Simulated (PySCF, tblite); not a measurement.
# C2H11B2NSi: geometry, infrared bands and NMR shifts

Aim: predict the infrared bands and NMR shifts of C2H11B2NSi (`BNB(C)[SiH2]C`).

Computed with tblite 0.8.0 and PySCF 2.14.0, with density-fitted response routines of our own, on a single molecule in the gas phase. Atoms count from 0, in the outputs and in this text.

## 1. Starting geometry

17 atoms, charge 0, multiplicity 1; geometry from: force field or distance geometry start.

Bonds of the start (Å): B0–N1 1.54, N1–B2 1.52, B2–C3 1.58, B2–Si4 1.95, Si4–C5 1.86, B0–H6 1.19, B0–H7 1.18, N1–H8 1.05, C3–H9 1.12, C3–H10 1.11, C3–H11 1.11, Si4–H12 1.47, Si4–H13 1.48, C5–H14 1.11, C5–H15 1.12, C5–H16 1.12.

## 2. Geometry optimisation with GFN2-xTB

What the job is given:

```
{"job": {"kind": "relax", "xc": "GFN2-xTB", "basis": "xTB"}, "charge": 0, "multiplicity": 1}
B      2.064700     0.816500     0.734900
N      1.496100     0.440800    -0.641100
B      0.340900    -0.526600    -0.424200
C      0.568500    -2.021200     0.027800
Si    -1.478900     0.100800    -0.739800
C     -1.848800     1.529600     0.395000
H      1.403400     1.464300     1.480000
H      3.125000     0.435300     1.081800
H      2.249800    -0.083200    -1.151800
H      0.045700    -2.205100     1.005400
H      0.161000    -2.722000    -0.732400
H      1.650100    -2.227300     0.167300
H     -2.432900    -0.988100    -0.478800
H     -1.598500     0.546600    -2.145500
H     -2.882600     1.896200     0.225000
H     -1.742400     1.196900     1.462500
H     -1.128000     2.358600     0.203000
```

Command:

```console
> OMP_NUM_THREADS=1 python probes_run.py task.json out
```

One launch serves the whole session: the jobs run in the order shown.

The log of the run:

```text
step      E/eV     max force
  0    -462.20954    3.316
  1    -462.51154    2.210
  2    -462.67479    1.481
  3    -462.72481    0.632
  4    -462.77890    0.699
  5    -462.80429    0.766
  6    -462.88184    0.692
  7    -462.93368    0.760
  8    -462.98105    0.680
  9    -463.02208    0.754
 10    -463.05995    0.669
 11    -463.10012    0.581
 12    -463.13853    0.500
 13    -463.16490    0.376
 14    -463.18139    0.327
 15    -463.19623    0.326
 16    -463.21363    0.325
 17    -463.23264    0.336
 18    -463.25187    0.375
 19    -463.27243    0.393
 20    -463.29734    0.450
 21    -463.32303    0.436
 22    -463.34646    0.396
 23    -463.36211    0.322
 24    -463.37532    0.222
 25    -463.38661    0.289
 26    -463.39983    0.360
 27    -463.41700    0.328
 28    -463.43358    0.296
 29    -463.44999    0.375
 30    -463.46615    0.373
 31    -463.48108    0.321
 32    -463.49198    0.194
 33    -463.49848    0.212
 34    -463.50313    0.430
 35    -463.50973    0.231
 36    -463.52192    0.212
 37    -463.53427    0.239
 38    -463.54116    0.212
 39    -463.54641    0.217
 40    -463.55232    0.181
 41    -463.55995    0.315
 42    -463.56794    0.340
 43    -463.57429    0.202
 44    -463.57901    0.177
 45    -463.58416    0.200
 46    -463.59170    0.370
 47    -463.59919    0.436
 48    -463.59960    0.425
 49    -463.61032    0.169
 50    -463.61375    0.167
 51    -463.61892    0.236
 52    -463.62276    0.265
 53    -463.62793    0.177
 54    -463.63089    0.134
 55    -463.63294    0.125
 56    -463.63591    0.116
 57    -463.63815    0.126
 58    -463.63981    0.123
 59    -463.64117    0.086
 60    -463.64246    0.084
 61    -463.64391    0.096
 62    -463.64567    0.113
 63    -463.64772    0.124
 64    -463.64932    0.120
 65    -463.65054    0.098
 66    -463.65130    0.075
 67    -463.65202    0.060
 68    -463.65295    0.066
 69    -463.65367    0.066
 70    -463.65443    0.058
 71    -463.65506    0.071
 72    -463.65574    0.068
 73    -463.65639    0.071
 74    -463.65688    0.065
 75    -463.65721    0.047
 76    -463.65747    0.034
 77    -463.65772    0.039
 78    -463.65802    0.056
 79    -463.65836    0.069
 80    -463.65868    0.070
 81    -463.65896    0.044
 82    -463.65921    0.045
 83    -463.65940    0.032
 84    -463.65952    0.027
 85    -463.65962    0.026
 86    -463.65971    0.024
 87    -463.65982    0.024
 88    -463.65998    0.027
 89    -463.66019    0.037
 90    -463.66049    0.048
 91    -463.66089    0.054
 92    -463.66142    0.056
 93    -463.66205    0.070
 94    -463.66272    0.076
 95    -463.66335    0.054
 96    -463.66386    0.053
 97    -463.66431    0.057
 98    -463.66479    0.054
 99    -463.66542    0.065
100    -463.66628    0.073
101    -463.66737    0.082
102    -463.66850    0.068
103    -463.66945    0.051
104    -463.67009    0.060
105    -463.67026    0.081
106    -463.67089    0.044
107    -463.67123    0.050
108    -463.67173    0.061
109    -463.67224    0.062
110    -463.67292    0.058
111    -463.67360    0.052
112    -463.67412    0.052
113    -463.67438    0.060
114    -463.67479    0.052
115    -463.67523    0.042
116    -463.67554    0.055
117    -463.67576    0.037
118    -463.67594    0.033
119    -463.67626    0.027
120    -463.67647    0.037
121    -463.67670    0.029
122    -463.67689    0.032
123    -463.67711    0.047
124    -463.67733    0.048
125    -463.67760    0.050
126    -463.67794    0.040
127    -463.67842    0.059
128    -463.67910    0.081
129    -463.68006    0.111
130    -463.68126    0.093
131    -463.68248    0.069
132    -463.68338    0.071
133    -463.68402    0.119
134    -463.68480    0.097
135    -463.68568    0.060
136    -463.68631    0.057
137    -463.68708    0.051
138    -463.68796    0.067
139    -463.68887    0.059
140    -463.68944    0.062
141    -463.69008    0.066
142    -463.69058    0.055
143    -463.69125    0.074
144    -463.69183    0.079
145    -463.69243    0.066
146    -463.69287    0.058
147    -463.69311    0.033
148    -463.69325    0.025
149    -463.69339    0.020
150    -463.69351    0.032
151    -463.69369    0.027
152    -463.69384    0.030
153    -463.69398    0.029
154    -463.69414    0.027
155    -463.69430    0.035
156    -463.69447    0.035
157    -463.69466    0.041
158    -463.69489    0.043
159    -463.69515    0.048
160    -463.69545    0.053
161    -463.69575    0.053
162    -463.69601    0.043
163    -463.69621    0.031
164    -463.69636    0.028
165    -463.69652    0.028
166    -463.69668    0.029
167    -463.69682    0.031
168    -463.69698    0.032
169    -463.69715    0.032
170    -463.69729    0.025
171    -463.69742    0.026
172    -463.69758    0.027
173    -463.69770    0.031
174    -463.69780    0.046
175    -463.69788    0.024
176    -463.69796    0.019
177    -463.69807    0.023
178    -463.69821    0.031
179    -463.69846    0.048
180    -463.69874    0.032
181    -463.69897    0.032
182    -463.69914    0.029
183    -463.69930    0.026
184    -463.69948    0.029
185    -463.69960    0.021
186    -463.69966    0.017
187    -463.69969    0.013
188    -463.69971    0.008
```

The steps of the relaxation: (not every step is listed)

```csv
step,energy from step 0 (eV),largest force (eV/Å)
0,0.0000,3.3157
1,-0.3020,2.2100
2,-0.4652,1.4810
3,-0.5153,0.6323
4,-0.5694,0.6989
5,-0.5947,0.7656
6,-0.6723,0.6922
7,-0.7241,0.7600
8,-0.7715,0.6802
25,-1.1771,0.2888
42,-1.3584,0.3404
59,-1.4316,0.0856
76,-1.4479,0.0340
93,-1.4525,0.0705
110,-1.4634,0.0581
127,-1.4689,0.0590
144,-1.4823,0.0791
161,-1.4862,0.0534
178,-1.4887,0.0312
183,-1.4898,0.0263
184,-1.4899,0.0289
185,-1.4901,0.0211
186,-1.4901,0.0168
187,-1.4901,0.0130
188,-1.4902,0.0082
```

Close pairs (by a distance rule), those that changed most:

```csv
bond,before (Å),after (Å),change (Å)
B0–N1,1.536,1.406,-0.130
N1–B2,1.522,1.420,-0.103
Si4–C5,1.862,1.911,+0.050
C5–H15,1.123,1.087,-0.036
N1–H8,1.050,1.014,-0.036
C3–H9,1.124,1.090,-0.034
C5–H16,1.115,1.086,-0.029
C5–H14,1.110,1.085,-0.025
```

The final coordinates are the input of the step that follows.

## 3. Vibrational analysis with GFN2-xTB

What the job is given:

```
{"job": {"kind": "ir", "xc": "GFN2-xTB", "basis": "xTB"}, "charge": 0, "multiplicity": 1}
B      2.021620     1.314142    -0.010148
N      1.687841    -0.049113     0.070452
B      0.450728    -0.698205    -0.182647
C      0.407725    -2.274704    -0.013220
Si    -1.185203     0.272597    -0.698942
C     -1.874567     1.301313     0.757071
H      1.212397     2.089885    -0.341176
H      3.113599     1.650941     0.254277
H      2.444818    -0.662442     0.352802
H     -0.397745    -2.576814     0.655671
H      0.184966    -2.750096    -0.969056
H      1.330749    -2.717806     0.362387
H     -2.294239    -0.624597    -1.099388
H     -1.068244     1.197895    -1.844615
H     -2.792655     1.812027     0.484363
H     -2.090985     0.673276     1.617518
H     -1.157803     2.053730     1.073765
```

The log of the run:

```text
mode    cm-1     km/mol
  1      48.0      0.45
  2      69.9      1.31
  3     102.7      0.10
  4     126.0      0.11
  5     138.0      2.37
  6     189.1      1.61
  7     245.6      3.76
  8     279.7      2.65
  9     383.1     14.47
 10     415.7      5.20
 11     464.3     37.30
 12     526.1      4.12
 13     578.4      4.50
 14     674.0    120.85
 15     729.9     79.60
 16     796.8      3.60
 17     819.1     70.16
 18     824.7     56.60
 19     847.8      7.82
 20     850.9    320.33
 21     862.5    114.52
 22     872.7    200.63
 23     923.8     11.00
 24    1061.1     46.73
 25    1114.4     18.24
 26    1242.8     50.80
 27    1289.1     43.27
 28    1364.4      8.04
 29    1387.4    354.37
 30    1401.6     95.60
 31    1492.3      2.41
 32    1496.2      0.25
 33    1498.2      0.06
 34    1502.4      0.45
 35    2113.4    500.42
 36    2149.9    297.78
 37    2613.3    164.15
 38    2662.3    155.57
 39    2992.6     68.54
 40    2996.3     34.86
 41    3016.7     10.35
 42    3025.7     37.14
 43    3035.0     27.16
 44    3045.3     27.03
 45    3367.4     12.38
```

Which atoms move in the most intense modes:

```csv
cm⁻¹,km/mol,atoms
674,120.8,"H12 48 %, H13 28 %, H14 11 %"
851,320.3,"H13 32 %, H12 32 %, H14 12 %"
873,200.6,"H8 52 %, N1 12 %"
1387,354.4,"N1 28 %, H10 13 %, H9 13 %, H8 11 %"
2113,500.4,H12 88 %
2150,297.8,H13 88 %
2613,164.2,"H7 84 %, H6 10 %"
2662,155.6,H6 82 %
```

## 4. Nuclear shieldings: PBE0/pcSseg-1

Same as in step 3 but for these lines:

```diff
@@ -1,2 +1,2 @@
-{"job": {"kind": "ir", "xc": "GFN2-xTB", "basis": "xTB"}, "charge": 0, "multiplicity": 1}
+{"job": {"kind": "nmr", "xc": "PBE0", "basis": "pcSseg-1"}, "charge": 0, "multiplicity": 1}
 B      2.021620     1.314142    -0.010148
```

Level: GIAO PBE0/pcSseg-1 NMR shielding, non-relativistic, gas phase.

The log of the run:

```text
coarse grid: 13856 points
cycle   1  E = -476.3521312210  dE =  2.451e-01  |g| = 4.886e-01  |ddm| = 3.438e+00
cycle   2  E = -476.3368042580  dE =  1.533e-02  |g| = 5.590e-01  |ddm| = 8.286e-01
cycle   3  E = -476.4132090221  dE = -7.640e-02  |g| = 6.239e-02  |ddm| = 4.459e-01
cycle   4  E = -476.4140000475  dE = -7.910e-04  |g| = 2.702e-02  |ddm| = 6.130e-02
cycle   5  E = -476.4141511611  dE = -1.511e-04  |g| = 6.480e-03  |ddm| = 2.017e-02
cycle   6  E = -476.4141621946  dE = -1.103e-05  |g| = 1.256e-03  |ddm| = 7.352e-03
cycle   7  E = -476.4141625885  dE = -3.938e-07  |g| = 3.114e-04  |ddm| = 1.521e-03
final grid: 126848 points
cycle   8  E = -476.4429751423  dE = -3.409e-05  |g| = 8.833e-03  |ddm| = 2.468e-02
cycle   9  E = -476.4429652419  dE =  9.900e-06  |g| = 1.113e-02  |ddm| = 1.481e-02
cycle  10  E = -476.4429938991  dE = -2.866e-05  |g| = 1.134e-03  |ddm| = 8.009e-03
cycle  11  E = -476.4429941855  dE = -2.865e-07  |g| = 2.123e-04  |ddm| = 8.287e-04
cycle  12  E = -476.4429941951  dE = -9.569e-09  |g| = 6.149e-05  |ddm| = 2.094e-04
cycle  13  E = -476.4429941962  dE = -1.059e-09  |g| = 1.205e-05  |ddm| = 7.054e-05
cycle  14  E = -476.4429941962  dE = -3.115e-11  |g| = 3.986e-06  |ddm| = 1.310e-05
converged SCF energy = -476.4429941962

GIAO shielding tensors (ppm)
atom      isotropic    diamagn.    paramagn.     s11        s22        s33       span
  0 B       50.490     196.936    -146.446      5.436     27.845    118.189    112.753
  1 N       60.982     321.015    -260.034   -101.834     68.530    216.249    318.083
  2 B       33.208     197.329    -164.121    -41.697     25.017    116.304    158.001
  3 C      167.659     254.126     -86.466    147.666    164.438    190.874     43.209
  4 Si     433.962     881.590    -447.628    403.866    437.599    460.423     56.557
  5 C      195.337     252.771     -57.433    188.396    195.875    201.742     13.346
  6 H       26.133      32.225      -6.092     22.910     26.058     29.432      6.522
  7 H       26.149      29.810      -3.661     24.905     26.545     26.996      2.090
  8 H       23.764      31.312      -7.548     20.804     24.484     26.004      5.200
  9 H       30.451      31.606      -1.156     26.754     29.808     34.790      8.037
 10 H       30.595      30.475       0.120     26.809     29.387     35.590      8.781
 11 H       31.218      31.353      -0.135     27.663     29.369     36.621      8.958
 12 H       27.885      30.093      -2.208     24.713     26.363     32.579      7.866
 13 H       27.708      29.895      -2.187     25.194     25.413     32.517      7.323
 14 H       31.406      28.967       2.439     26.736     27.938     39.543     12.806
 15 H       31.686      31.431       0.254     27.161     29.549     38.348     11.187
 16 H       31.733      31.887      -0.154     26.641     29.790     38.767     12.126
```

It took 22 s on 1 thread of Arm Neoverse V1, shared host; peak memory 0.75 GiB.

The references, computed at this level on geometries of the same kind, shield at (ppm): ¹H TMS 31.72, ¹³C TMS 186.9, ²⁹Si TMS 349.2, ¹⁵N NH3 267.7, ¹¹B BF3·OEt2 100.1. Their shielding less the atom's gives the shift. The references are single molecules in the gas phase, so shifts against H2O, NH3, PH3, H3PO4 or CFCl3 are not on the usual liquid scales and can be off by tens of ppm. Atoms listed in one row are averaged.

```csv
atoms,environment,σ (ppm),δ (ppm),δ scaled to CDCl3
C3,methyl carbon bonded to B,167.7,19.3,16.9
C5,methyl carbon bonded to Si,195.3,-8.4,-10.1
H8,hydrogen on a nitrogen bonded to 2 B,23.76,7.95,–
"H6, H7",hydrogen on a boron bonded to N,26.14,5.58,–
"H12, H13","hydrogen on a silicon bonded to C, B",27.80,3.92,–
"H9, H10, H11",hydrogen on a methyl carbon bonded to B,30.75,0.96,1.01
"H14, H15, H16",hydrogen on a methyl carbon bonded to Si,31.61,0.11,0.21
B2,"boron bonded to C, N, Si",33.2,66.9,–
B0,"boron bonded to N, 2 H",50.5,49.6,–
N1,"nitrogen bonded to 2 B, H",61.0,206.7,–
Si4,"silicon bonded to C, B, 2 H",434.0,-84.8,–
```

The scaled column applies a straight-line fit of computed shieldings to shifts measured in CDCl3 (root-mean-square error 0.16 ppm for H, 1.9 ppm for C).

Charges from the same density, by scheme (e):

```csv
atoms,Mulliken,IAO,Hirshfeld,ESP fit
B0,0.15,0.05,0.15,0.25
N1,-0.49,-0.40,-0.20,-0.49
B2,0.19,0.08,0.13,0.37
C3,-0.53,-0.57,-0.20,-0.62
Si4,0.43,0.58,0.26,0.41
C5,-0.62,-0.69,-0.21,-0.42
```

Mayer bond orders: B0–N1 1.24, N1–B2 1.19, B2–C3 1.02, B2–Si4 0.92, Si4–C5 0.95.

## 5. Results

```
                                                              quantity                             value
                             strongest single infrared mode (GFN2-xTB)             2113 cm⁻¹, 500 km/mol
                                          zero-point energy (GFN2-xTB)                     82.4 kcal/mol
                                ¹³C shifts against TMS (PBE0/pcSseg-1)                    19.3, -8.4 ppm
¹H shifts against TMS (PBE0/pcSseg-1, means over atoms taken as alike)  7.95, 5.58, 3.92, 0.96, 0.11 ppm
                           ¹¹B shifts against BF3·OEt2 (PBE0/pcSseg-1)                    66.9, 49.6 ppm
                                ¹⁵N shifts against NH3 (PBE0/pcSseg-1)                         206.7 ppm
                               ²⁹Si shifts against TMS (PBE0/pcSseg-1)                         -84.8 ppm
```

Relaxing lowered the energy by 1.490 eV in 188 steps; the close pair that moved most is B0–N1, from 1.536 to 1.406 Å. No mode is imaginary among the 45: a minimum at this level. The strongest single mode, at 2113 cm⁻¹, moves mainly H12. Unscaled tight-binding wavenumbers are off by several per cent, some by more. Its intensities can rank the bands wrongly. At PBE0/pcSseg-1: Shielding is most anisotropic at N1 (span 318 ppm, paramagnetic term -260 ppm).
